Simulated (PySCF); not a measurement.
# CH₈BrNSi₂: core binding energies at several levels of theory

How much do the core binding energies of CH₈BrNSi₂ (`[SiH3]NC[SiH2]Br`) depend on the level of theory, and what does each level cost?

Computed with PySCF 2.14.0, with density-fitted response routines of our own, on a single molecule in the gas phase. Atoms count from 0, in the outputs and in this text.

### Step 1. The starting structure

13 atoms, charge 0, multiplicity 1; geometry from: GFN2-xTB. The atoms were then displaced at random by about 0.01 Å, so the start is not that level's minimum.

Bonds of the start (Å): Si0–N1 1.69, N1–C2 1.43, C2–Si3 1.93, Si3–Br4 2.19, Si0–H5 1.48, Si0–H6 1.46, Si0–H7 1.49, N1–H8 0.99, C2–H9 1.09, C2–H10 1.12, Si3–H11 1.47, Si3–H12 1.46.

### Step 2. Geometry optimisation at PBE0-D3(BJ)/def2-SVP

What the job is given:

```
{"job": {"xc": "PBE0", "basis": "def2-SVP", "d3": "d3bj", "grid": 1, "shake": 0.01, "kind": "geom"}, "charge": 0, "multiplicity": 1}
Si    -1.810630     0.427730     0.335380
N     -0.860520    -0.599550    -0.620800
C      0.517500    -0.901580    -0.390350
Si     1.611500     0.610880     0.101130
Br     3.640400    -0.191400     0.278700
H     -3.164780     0.305530    -0.246110
H     -1.828750     0.146340     1.770150
H     -1.268080     1.807880     0.148100
H     -1.334140    -1.382230    -1.003650
H      0.958230    -1.339630    -1.285670
H      0.640740    -1.672040     0.409350
H      1.279070     1.133500     1.434710
H      1.625260     1.637670    -0.941250
```

The run is started by

```sh
> OMP_NUM_THREADS=1 python probes_run.py task.json out
```

The driver reads the jobs from task.json and runs them one after another.

What it wrote:

```text
step   0  E = -3249.64030619  max force = 0.017737
step   1  E = -3249.64576611  max force = 0.004077
step   2  E = -3249.64600848  max force = 0.001004
step   3  E = -3249.64605115  max force = 0.000993
step   4  E = -3249.64607619  max force = 0.000868
step   5  E = -3249.64608985  max force = 0.000436
optimisation converged
```

Run time: 53 s. Hardware: 1 thread of Arm Neoverse V1, shared host; peak memory 0.53 GiB.

The steps of the relaxation:

| step | energy from step 0 (eV) | largest force component (eV/Å) |
| --- | --- | --- |
| 0 | 0.0000 | 0.9121 |
| 1 | -0.1486 | 0.2096 |
| 2 | -0.1552 | 0.0516 |
| 3 | -0.1563 | 0.0511 |
| 4 | -0.1570 | 0.0446 |
| 5 | -0.1574 | 0.0224 |

Close pairs (by a distance rule), those that changed most:

| bond | before (Å) | after (Å) | change (Å) |
| --- | --- | --- | --- |
| Si3–Br4 | 2.189 | 2.234 | +0.045 |
| Si0–N1 | 1.695 | 1.736 | +0.041 |
| Si0–H6 | 1.462 | 1.501 | +0.039 |
| C2–Si3 | 1.930 | 1.892 | -0.038 |
| Si3–H12 | 1.463 | 1.489 | +0.026 |
| N1–H8 | 0.992 | 1.015 | +0.023 |
| Si3–H11 | 1.470 | 1.490 | +0.019 |
| N1–C2 | 1.429 | 1.448 | +0.018 |

The next job starts from the end point, and lists it.

| at the end point | value |
| --- | --- |
| point group (found at 0.08 Å tolerance) | C1 |
| rotational constants (GHz, main isotopes) | 7.803, 0.589, 0.564 |
| dipole moment (D) | 1.96 |

### Step 3. Core holes by ΔSCF: SCAN, X2C

What the job is given:

```
{"job": {"kind": "xps"}, "charge": 0, "multiplicity": 1}
Si    -1.829958     0.423878     0.459112
N     -0.865186    -0.651125    -0.504302
C      0.543019    -0.929844    -0.317055
Si     1.630696     0.602341    -0.095083
Br     3.736409    -0.143776    -0.083308
H     -3.195135     0.422979    -0.141785
H     -1.939936     0.063246     1.912319
H     -1.229929     1.793473     0.397689
H     -1.367119    -1.419890    -0.936344
H      0.957300    -1.420127    -1.216319
H      0.765929    -1.618272     0.525911
H      1.405599     1.295955     1.203970
H      1.472904     1.557940    -1.225925
```

Method: delta-SCF UKS SCAN, pcX-2 on the ionised atom, pcseg-1 elsewhere, spin-free X2C.

What it wrote:

```text
ground state, core basis on atom 0 (Si), 173 functions
  cycle   1  E = -3276.45299111  |g| = 4.65e-01
  cycle   2  E = -3276.37530637  |g| = 7.17e-01
  cycle   3  E = -3276.50355507  |g| = 9.45e-02
  cycle   4  E = -3276.50575633  |g| = 3.15e-02
  cycle   5  E = -3276.50603447  |g| = 9.33e-03
  cycle   6  E = -3276.50606108  |g| = 1.43e-03
  cycle   7  E = -3276.50605610  |g| = 4.82e-04
  E(ground) = -3276.67725029 Eh
hole in Si 1s of atom 0
  cycle   1  E = -3207.57178683  |g| = 4.35e+00
  cycle   2  E = -3202.28288833  |g| = 2.98e+00
  cycle   3  E = -3169.04215559  |g| = 5.82e+00
  cycle   4  E = -3205.11008075  |g| = 1.55e+00
  cycle   5  E = -3208.26682228  |g| = 7.59e-01
  cycle   6  E = -3208.51080499  |g| = 4.74e-01
  cycle   7  E = -3208.61983399  |g| = 8.41e-02
  cycle   8  E = -3208.62321912  |g| = 4.23e-02
  cycle   9  E = -3208.62430709  |g| = 1.12e-02
  cycle  10  E = -3208.62438908  |g| = 2.74e-03
  cycle  11  E = -3208.62439500  |g| = 1.08e-03
  cycle  12  E = -3208.62439683  |g| = 3.64e-04
  E(ion) = -3208.80314382 Eh   <S^2> = 0.7522   hole on atom = 1.000   binding energy = 1846.949 eV
hole in Si 2p of atom 0
  cycle   1  E = -3272.23239104  |g| = 1.23e+00
  cycle   2  E = -3270.21607793  |g| = 1.69e+00
  cycle   3  E = -3272.26553006  |g| = 6.09e-01
  cycle   4  E = -3272.53747151  |g| = 1.44e-01
  cycle   5  E = -3272.53509671  |g| = 1.86e-01
  cycle   6  E = -3272.55232040  |g| = 2.33e-02
  cycle   7  E = -3272.55257259  |g| = 8.49e-03
  cycle   8  E = -3272.55262173  |g| = 2.65e-03
  cycle   9  E = -3272.55262826  |g| = 6.61e-04
  cycle  10  E = -3272.55262607  |g| = 2.38e-04
  E(ion) = -3272.73445728 Eh   <S^2> = 0.7520   hole on atom = 1.003   binding energy = 107.289 eV
  2p3/2 = 107.098 eV   2p1/2 = 107.722 eV
ground state, core basis on atom 1 (N), 162 functions
  cycle   1  E = -3276.42333748  |g| = 7.67e-02
  cycle   2  E = -3276.42328447  |g| = 3.21e-02
  cycle   3  E = -3276.42326429  |g| = 3.49e-02
  cycle   4  E = -3276.42350724  |g| = 5.33e-03
  cycle   5  E = -3276.42351643  |g| = 8.51e-04
  cycle   6  E = -3276.42351771  |g| = 1.94e-04
  E(ground) = -3276.63425488 Eh
hole in N 1s of atom 1
  cycle   1  E = -3260.83789859  |g| = 1.87e+00
  cycle   2  E = -3256.80760498  |g| = 3.00e+00
  cycle   3  E = -3261.22655586  |g| = 6.62e-01
  cycle   4  E = -3261.48351090  |g| = 3.45e-01
  cycle   5  E = -3261.54141848  |g| = 1.41e-01
  cycle   6  E = -3261.55195763  |g| = 2.70e-02
  cycle   7  E = -3261.55241713  |g| = 6.25e-03
  cycle   8  E = -3261.55243937  |g| = 2.09e-03
  cycle   9  E = -3261.55244446  |g| = 1.06e-03
  cycle  10  E = -3261.55244284  |g| = 3.93e-04
  E(ion) = -3261.76148736 Eh   <S^2> = 0.7657   hole on atom = 1.000   binding energy = 404.709 eV
ground state, core basis on atom 2 (C), 162 functions
  cycle   1  E = -3276.40993457  |g| = 5.63e-02
  cycle   2  E = -3276.40993336  |g| = 1.08e-02
  cycle   3  E = -3276.40991144  |g| = 1.42e-02
  cycle   4  E = -3276.40995764  |g| = 1.46e-03
  cycle   5  E = -3276.40995518  |g| = 4.34e-04
  E(ground) = -3276.62230299 Eh
hole in C 1s of atom 2
  cycle   1  E = -3265.12641210  |g| = 1.51e+00
  cycle   2  E = -3264.00876101  |g| = 2.07e+00
  cycle   3  E = -3265.63767324  |g| = 3.64e-01
  cycle   4  E = -3265.68550193  |g| = 1.72e-01
  cycle   5  E = -3265.70164876  |g| = 6.70e-02
  cycle   6  E = -3265.70399613  |g| = 1.25e-02
  cycle   7  E = -3265.70406007  |g| = 8.20e-03
  cycle   8  E = -3265.70410010  |g| = 2.95e-03
  cycle   9  E = -3265.70410855  |g| = 1.24e-03
  cycle  10  E = -3265.70410974  |g| = 2.24e-04
  E(ion) = -3265.91441079 Eh   <S^2> = 0.7714   hole on atom = 1.000   binding energy = 291.377 eV
ground state, core basis on atom 3 (Si), 173 functions
  cycle   1  E = -3276.50248272  |g| = 2.87e-01
  cycle   2  E = -3276.50249319  |g| = 4.08e-02
  cycle   3  E = -3276.50234799  |g| = 3.88e-02
  cycle   4  E = -3276.50268240  |g| = 8.49e-03
  cycle   5  E = -3276.50270257  |g| = 6.48e-04
  cycle   6  E = -3276.50270096  |g| = 1.97e-04
  E(ground) = -3276.67581017 Eh
hole in Si 1s of atom 3
  cycle   1  E = -3207.54193523  |g| = 4.35e+00
  cycle   2  E = -3206.15481002  |g| = 2.55e+00
  cycle   3  E = -3205.22373751  |g| = 1.87e+00
  cycle   4  E = -3208.08399083  |g| = 8.56e-01
  cycle   5  E = -3208.48463916  |g| = 4.71e-01
  cycle   6  E = -3208.58953477  |g| = 1.66e-01
  cycle   7  E = -3208.60620855  |g| = 5.99e-02
  cycle   8  E = -3208.60836822  |g| = 3.06e-02
  cycle   9  E = -3208.60876650  |g| = 9.47e-03
  cycle  10  E = -3208.60882422  |g| = 2.50e-03
  cycle  11  E = -3208.60882936  |g| = 7.85e-04
  cycle  12  E = -3208.60882981  |g| = 2.88e-04
  E(ion) = -3208.78765756 Eh   <S^2> = 0.7528   hole on atom = 1.000   binding energy = 1847.331 eV
hole in Si 2p of atom 3
  cycle   1  E = -3272.20106814  |g| = 1.24e+00
  cycle   2  E = -3270.69849810  |g| = 1.68e+00
  cycle   3  E = -3272.23757060  |g| = 7.33e-01
  cycle   4  E = -3272.51421777  |g| = 1.61e-01
  cycle   5  E = -3272.52670911  |g| = 1.15e-01
  cycle   6  E = -3272.53263496  |g| = 3.08e-02
  cycle   7  E = -3272.53329590  |g| = 8.39e-03
  cycle   8  E = -3272.53333875  |g| = 1.95e-03
  cycle   9  E = -3272.53334336  |g| = 9.56e-04
  cycle  10  E = -3272.53334268  |g| = 2.68e-04
  E(ion) = -3272.71610848 Eh   <S^2> = 0.7521   hole on atom = 1.002   binding energy = 107.749 eV
  2p3/2 = 107.471 eV   2p1/2 = 108.100 eV
```

Wall time 41 s (1 thread of Arm Neoverse V1, shared host); peak memory 0.55 GiB.

The holes in one table. −ε is the ground-state orbital energy:

| hole | stands for | environment | ΔSCF (eV; 2p as the shell's mean) | −ε (eV) | ⟨S²⟩ |
| --- | --- | --- | --- | --- | --- |
| Si1s on Si0 | Si0 | silicon bonded to N, 3 H | 1846.95 | 1793.6 | 0.752 |
| Si2p on Si0 | Si0 | silicon bonded to N, 3 H | 107.31 | 96.4 | 0.752 |
| N1s on N1 | N1 | nitrogen bonded to C, Si, H | 404.71 | 386.0 | 0.766 |
| C1s on C2 | C2 | sp3 CH2 bonded to N and Si | 291.38 | 274.7 | 0.771 |
| Si1s on Si3 | Si3 | silicon bonded to C, Br, 2 H | 1847.33 | 1794.3 | 0.753 |
| Si2p on Si3 | Si3 | silicon bonded to C, Br, 2 H | 107.68 | 97.1 | 0.752 |

With the spin-orbit splitting: Si0 2p3/2 107.10, 2p1/2 107.72 eV; Si3 2p3/2 107.47, 2p1/2 108.10 eV. The table gives each 2p level as the mean over the whole 2p shell (two parts 2p3/2, one part 2p1/2), which differs a little from the single hole in the log.

### Step 4. X-ray photoelectron lines: B3LYP, X2C

Settings changed since step 3:

```diff
@@ -1,2 +1,2 @@
-{"job": {"kind": "xps"}, "charge": 0, "multiplicity": 1}
+{"job": {"kind": "xps", "xc": "B3LYP"}, "charge": 0, "multiplicity": 1}
 Si    -1.829958     0.423878     0.459112
```

Method: delta-SCF UKS B3LYP, pcX-2 on the ionised atom, pcseg-1 elsewhere, spin-free X2C.

What it wrote:

```text
ground state, core basis on atom 0 (Si), 173 functions
  cycle   1  E = -3276.59014016  |g| = 4.08e-01
  cycle   2  E = -3276.55574163  |g| = 5.60e-01
  cycle   3  E = -3276.63057663  |g| = 7.24e-02
  cycle   4  E = -3276.63167991  |g| = 2.47e-02
  cycle   5  E = -3276.63184710  |g| = 5.08e-03
  cycle   6  E = -3276.63185785  |g| = 8.63e-04
  cycle   7  E = -3276.63186003  |g| = 1.53e-04
  E(ground) = -3276.63398977 Eh
hole in Si 1s of atom 0
  cycle   1  E = -3207.73422075  |g| = 4.39e+00
  cycle   2  E = -3206.27489610  |g| = 2.37e+00
  cycle   3  E = -3205.51695391  |g| = 1.77e+00
  cycle   4  E = -3208.57077366  |g| = 6.95e-01
  cycle   5  E = -3208.75828100  |g| = 3.19e-01
  cycle   6  E = -3208.80372541  |g| = 6.38e-02
  cycle   7  E = -3208.80576902  |g| = 1.91e-02
  cycle   8  E = -3208.80600027  |g| = 5.49e-03
  cycle   9  E = -3208.80601732  |g| = 1.34e-03
  cycle  10  E = -3208.80601781  |g| = 4.45e-04
  E(ion) = -3208.80813301 Eh   <S^2> = 0.7518   hole on atom = 1.000   binding energy = 1845.636 eV
hole in Si 2p of atom 0
  cycle   1  E = -3272.36483035  |g| = 1.22e+00
  cycle   2  E = -3272.38177750  |g| = 9.68e-01
  cycle   3  E = -3272.66940306  |g| = 1.92e-01
  cycle   4  E = -3272.68354885  |g| = 1.10e-01
  cycle   5  E = -3272.68864001  |g| = 3.08e-02
  cycle   6  E = -3272.68912198  |g| = 4.67e-03
  cycle   7  E = -3272.68913508  |g| = 1.13e-03
  cycle   8  E = -3272.68913565  |g| = 3.87e-04
  E(ion) = -3272.69124313 Eh   <S^2> = 0.7521   hole on atom = 1.002   binding energy = 107.288 eV
  2p3/2 = 107.096 eV   2p1/2 = 107.716 eV
ground state, core basis on atom 1 (N), 162 functions
  cycle   1  E = -3276.57497228  |g| = 5.46e-02
  cycle   2  E = -3276.57493931  |g| = 2.48e-02
  cycle   3  E = -3276.57495094  |g| = 2.48e-02
  cycle   4  E = -3276.57508234  |g| = 2.71e-03
  cycle   5  E = -3276.57508504  |g| = 1.98e-04
  E(ground) = -3276.57688328 Eh
hole in N 1s of atom 1
  cycle   1  E = -3261.00069290  |g| = 1.88e+00
  cycle   2  E = -3260.24539580  |g| = 2.15e+00
  cycle   3  E = -3261.65592575  |g| = 3.48e-01
  cycle   4  E = -3261.69594083  |g| = 1.38e-01
  cycle   5  E = -3261.70591690  |g| = 4.23e-02
  cycle   6  E = -3261.70682795  |g| = 5.41e-03
  cycle   7  E = -3261.70684414  |g| = 1.51e-03
  cycle   8  E = -3261.70684625  |g| = 4.89e-04
  E(ion) = -3261.70867904 Eh   <S^2> = 0.7588   hole on atom = 1.000   binding energy = 404.584 eV
ground state, core basis on atom 2 (C), 162 functions
  cycle   1  E = -3276.56232510  |g| = 4.59e-02
  cycle   2  E = -3276.56222108  |g| = 3.20e-02
  cycle   3  E = -3276.56237444  |g| = 1.74e-02
  cycle   4  E = -3276.56243868  |g| = 2.57e-03
  cycle   5  E = -3276.56244269  |g| = 2.85e-04
  E(ground) = -3276.56438352 Eh
hole in C 1s of atom 2
  cycle   1  E = -3265.28463747  |g| = 1.52e+00
  cycle   2  E = -3264.51561706  |g| = 1.91e+00
  cycle   3  E = -3265.81627344  |g| = 2.90e-01
  cycle   4  E = -3265.84973692  |g| = 9.48e-02
  cycle   5  E = -3265.85462826  |g| = 3.27e-02
  cycle   6  E = -3265.85530420  |g| = 3.94e-03
  cycle   7  E = -3265.85531543  |g| = 1.30e-03
  cycle   8  E = -3265.85531780  |g| = 5.77e-04
  cycle   9  E = -3265.85531874  |g| = 4.26e-04
  E(ion) = -3265.85712368 Eh   <S^2> = 0.7608   hole on atom = 1.000   binding energy = 291.359 eV
ground state, core basis on atom 3 (Si), 173 functions
  cycle   1  E = -3276.62840737  |g| = 1.65e-01
  cycle   2  E = -3276.62847076  |g| = 3.93e-02
  cycle   3  E = -3276.62850790  |g| = 2.62e-02
  cycle   4  E = -3276.62864353  |g| = 6.09e-03
  cycle   5  E = -3276.62865304  |g| = 1.15e-03
  cycle   6  E = -3276.62865562  |g| = 1.28e-04
  E(ground) = -3276.63206043 Eh
hole in Si 1s of atom 3
  cycle   1  E = -3207.70574969  |g| = 4.39e+00
  cycle   2  E = -3207.68469139  |g| = 2.19e+00
  cycle   3  E = -3208.30883762  |g| = 8.58e-01
  cycle   4  E = -3208.72259955  |g| = 3.28e-01
  cycle   5  E = -3208.78993319  |g| = 5.88e-02
  cycle   6  E = -3208.79141458  |g| = 2.55e-02
  cycle   7  E = -3208.79169092  |g| = 7.43e-03
  cycle   8  E = -3208.79171916  |g| = 1.38e-03
  cycle   9  E = -3208.79172103  |g| = 5.43e-04
  cycle  10  E = -3208.79172200  |g| = 1.60e-04
  E(ion) = -3208.79509864 Eh   <S^2> = 0.7520   hole on atom = 1.000   binding energy = 1845.938 eV
hole in Si 2p of atom 3
  cycle   1  E = -3272.33455701  |g| = 1.23e+00
  cycle   2  E = -3272.10152878  |g| = 1.20e+00
  cycle   3  E = -3272.60267893  |g| = 3.15e-01
  cycle   4  E = -3272.66685959  |g| = 8.01e-02
  cycle   5  E = -3272.67066147  |g| = 2.05e-02
  cycle   6  E = -3272.67087009  |g| = 6.07e-03
  cycle   7  E = -3272.67088717  |g| = 1.20e-03
  cycle   8  E = -3272.67088738  |g| = 5.77e-04
  cycle   9  E = -3272.67088747  |g| = 2.44e-04
  E(ion) = -3272.67433404 Eh   <S^2> = 0.7530   hole on atom = 1.002   binding energy = 107.695 eV
  2p3/2 = 107.413 eV   2p1/2 = 108.038 eV
```

Wall time 64 s (1 thread of Arm Neoverse V1, shared host); peak memory 0.78 GiB.

Binding energies by hole, beside the orbital energy of the ground state; the difference holds orbital relaxation and, for a density functional, its self-interaction error:

| hole | stands for | environment | ΔSCF (eV; 2p as the shell's mean) | −ε (eV) | ⟨S²⟩ |
| --- | --- | --- | --- | --- | --- |
| Si1s on Si0 | Si0 | silicon bonded to N, 3 H | 1845.64 | 1803.2 | 0.752 |
| Si2p on Si0 | Si0 | silicon bonded to N, 3 H | 107.30 | 99.0 | 0.752 |
| N1s on N1 | N1 | nitrogen bonded to C, Si, H | 404.58 | 389.7 | 0.759 |
| C1s on C2 | C2 | sp3 CH2 bonded to N and Si | 291.36 | 278.0 | 0.761 |
| Si1s on Si3 | Si3 | silicon bonded to C, Br, 2 H | 1845.94 | 1803.9 | 0.752 |
| Si2p on Si3 | Si3 | silicon bonded to C, Br, 2 H | 107.62 | 99.7 | 0.753 |

With the spin-orbit splitting: Si0 2p3/2 107.10, 2p1/2 107.72 eV; Si3 2p3/2 107.41, 2p1/2 108.04 eV. The table gives each 2p level as the mean over the whole 2p shell (two parts 2p3/2, one part 2p1/2), which differs a little from the single hole in the log.

### Step 5. Core-electron binding energies: PBE0, X2C

Settings changed since step 4:

```diff
@@ -1,2 +1,2 @@
-{"job": {"kind": "xps", "xc": "B3LYP"}, "charge": 0, "multiplicity": 1}
+{"job": {"kind": "xps", "xc": "PBE0"}, "charge": 0, "multiplicity": 1}
 Si    -1.829958     0.423878     0.459112
```

Method: delta-SCF UKS PBE0, pcX-2 on the ionised atom, pcseg-1 elsewhere, spin-free X2C.

What it wrote:

```text
ground state, core basis on atom 0 (Si), 173 functions
  cycle   1  E = -3275.85656530  |g| = 3.51e-01
  cycle   2  E = -3275.84292591  |g| = 4.28e-01
  cycle   3  E = -3275.88718034  |g| = 5.89e-02
  cycle   4  E = -3275.88789103  |g| = 2.03e-02
  cycle   5  E = -3275.88800698  |g| = 4.24e-03
  cycle   6  E = -3275.88801056  |g| = 6.59e-04
  cycle   7  E = -3275.88801161  |g| = 1.59e-04
  E(ground) = -3275.88950358 Eh
hole in Si 1s of atom 0
  cycle   1  E = -3207.02206000  |g| = 4.38e+00
  cycle   2  E = -3206.74449203  |g| = 2.10e+00
  cycle   3  E = -3207.65466037  |g| = 8.02e-01
  cycle   4  E = -3208.08504706  |g| = 1.27e-01
  cycle   5  E = -3208.09060533  |g| = 8.35e-02
  cycle   6  E = -3208.09370595  |g| = 2.85e-02
  cycle   7  E = -3208.09406228  |g| = 6.44e-03
  cycle   8  E = -3208.09408735  |g| = 1.99e-03
  cycle   9  E = -3208.09408906  |g| = 5.80e-04
  cycle  10  E = -3208.09409113  |g| = 1.96e-04
  E(ion) = -3208.09557012 Eh   <S^2> = 0.7519   hole on atom = 1.000   binding energy = 1844.767 eV
hole in Si 2p of atom 0
  cycle   1  E = -3271.63441276  |g| = 1.22e+00
  cycle   2  E = -3271.71569128  |g| = 8.79e-01
  cycle   3  E = -3271.94370634  |g| = 1.66e-01
  cycle   4  E = -3271.95417051  |g| = 9.24e-02
  cycle   5  E = -3271.95784723  |g| = 2.39e-02
  cycle   6  E = -3271.95813703  |g| = 3.33e-03
  cycle   7  E = -3271.95814244  |g| = 1.01e-03
  cycle   8  E = -3271.95814587  |g| = 3.74e-04
  E(ion) = -3271.95961665 Eh   <S^2> = 0.7526   hole on atom = 1.002   binding energy = 106.938 eV
  2p3/2 = 106.748 eV   2p1/2 = 107.364 eV
ground state, core basis on atom 1 (N), 162 functions
  cycle   1  E = -3275.83222844  |g| = 7.34e-02
  cycle   2  E = -3275.83220764  |g| = 2.17e-02
  cycle   3  E = -3275.83216237  |g| = 2.66e-02
  cycle   4  E = -3275.83231400  |g| = 1.68e-03
  cycle   5  E = -3275.83231579  |g| = 1.51e-04
  E(ground) = -3275.83357805 Eh
hole in N 1s of atom 1
  cycle   1  E = -3260.27079974  |g| = 1.88e+00
  cycle   2  E = -3259.72754540  |g| = 2.00e+00
  cycle   3  E = -3260.93929973  |g| = 3.16e-01
  cycle   4  E = -3260.97413063  |g| = 9.31e-02
  cycle   5  E = -3260.97836987  |g| = 3.19e-02
  cycle   6  E = -3260.97890498  |g| = 4.39e-03
  cycle   7  E = -3260.97891778  |g| = 1.44e-03
  cycle   8  E = -3260.97891934  |g| = 4.26e-04
  E(ion) = -3260.98020110 Eh   <S^2> = 0.7609   hole on atom = 1.000   binding energy = 404.181 eV
ground state, core basis on atom 2 (C), 162 functions
  cycle   1  E = -3275.81953137  |g| = 6.22e-02
  cycle   2  E = -3275.81941656  |g| = 3.51e-02
  cycle   3  E = -3275.81955257  |g| = 2.42e-02
  cycle   4  E = -3275.81967652  |g| = 2.53e-03
  cycle   5  E = -3275.81967932  |g| = 2.43e-04
  E(ground) = -3275.82102265 Eh
hole in C 1s of atom 2
  cycle   1  E = -3264.56038461  |g| = 1.52e+00
  cycle   2  E = -3263.97652777  |g| = 1.76e+00
  cycle   3  E = -3265.09484812  |g| = 2.78e-01
  cycle   4  E = -3265.12682562  |g| = 7.72e-02
  cycle   5  E = -3265.12996459  |g| = 2.70e-02
  cycle   6  E = -3265.13040987  |g| = 4.16e-03
  cycle   7  E = -3265.13042279  |g| = 2.00e-03
  cycle   8  E = -3265.13042547  |g| = 1.25e-03
  cycle   9  E = -3265.13042632  |g| = 3.00e-04
  E(ion) = -3265.13163951 Eh   <S^2> = 0.7642   hole on atom = 1.000   binding energy = 290.873 eV
ground state, core basis on atom 3 (Si), 173 functions
  cycle   1  E = -3275.88492736  |g| = 2.09e-01
  cycle   2  E = -3275.88495796  |g| = 3.20e-02
  cycle   3  E = -3275.88494109  |g| = 2.81e-02
  cycle   4  E = -3275.88511510  |g| = 4.88e-03
  cycle   5  E = -3275.88512013  |g| = 1.03e-03
  cycle   6  E = -3275.88511837  |g| = 8.79e-05
  E(ground) = -3275.88780542 Eh
hole in Si 1s of atom 3
  cycle   1  E = -3206.99231954  |g| = 4.39e+00
  cycle   2  E = -3207.15950595  |g| = 2.03e+00
  cycle   3  E = -3207.70817731  |g| = 7.56e-01
  cycle   4  E = -3208.02973690  |g| = 2.72e-01
  cycle   5  E = -3208.07669983  |g| = 4.23e-02
  cycle   6  E = -3208.07746832  |g| = 1.79e-02
  cycle   7  E = -3208.07760998  |g| = 4.88e-03
  cycle   8  E = -3208.07762407  |g| = 8.67e-04
  cycle   9  E = -3208.07762625  |g| = 3.95e-04
  E(ion) = -3208.08027955 Eh   <S^2> = 0.7520   hole on atom = 1.000   binding energy = 1845.137 eV
hole in Si 2p of atom 3
  cycle   1  E = -3271.60319895  |g| = 1.23e+00
  cycle   2  E = -3271.46520185  |g| = 1.09e+00
  cycle   3  E = -3271.88339693  |g| = 2.84e-01
  cycle   4  E = -3271.93563643  |g| = 6.54e-02
  cycle   5  E = -3271.93821158  |g| = 1.57e-02
  cycle   6  E = -3271.93833310  |g| = 4.70e-03
  cycle   7  E = -3271.93834267  |g| = 1.04e-03
  cycle   8  E = -3271.93834568  |g| = 4.92e-04
  E(ion) = -3271.94105712 Eh   <S^2> = 0.7538   hole on atom = 1.002   binding energy = 107.396 eV
  2p3/2 = 107.117 eV   2p1/2 = 107.739 eV
```

Wall time 62 s (1 thread of Arm Neoverse V1, shared host); peak memory 0.72 GiB.

The holes in one table. −ε is the ground-state orbital energy:

| hole | stands for | environment | ΔSCF (eV; 2p as the shell's mean) | −ε (eV) | ⟨S²⟩ |
| --- | --- | --- | --- | --- | --- |
| Si1s on Si0 | Si0 | silicon bonded to N, 3 H | 1844.77 | 1806.9 | 0.752 |
| Si2p on Si0 | Si0 | silicon bonded to N, 3 H | 106.95 | 99.8 | 0.753 |
| N1s on N1 | N1 | nitrogen bonded to C, Si, H | 404.18 | 391.6 | 0.761 |
| C1s on C2 | C2 | sp3 CH2 bonded to N and Si | 290.87 | 279.4 | 0.764 |
| Si1s on Si3 | Si3 | silicon bonded to C, Br, 2 H | 1845.14 | 1807.6 | 0.752 |
| Si2p on Si3 | Si3 | silicon bonded to C, Br, 2 H | 107.32 | 100.5 | 0.754 |

With the spin-orbit splitting: Si0 2p3/2 106.75, 2p1/2 107.36 eV; Si3 2p3/2 107.12, 2p1/2 107.74 eV. The table gives each 2p level as the mean over the whole 2p shell (two parts 2p3/2, one part 2p1/2), which differs a little from the single hole in the log.

(Continued in part 2 of 3.)
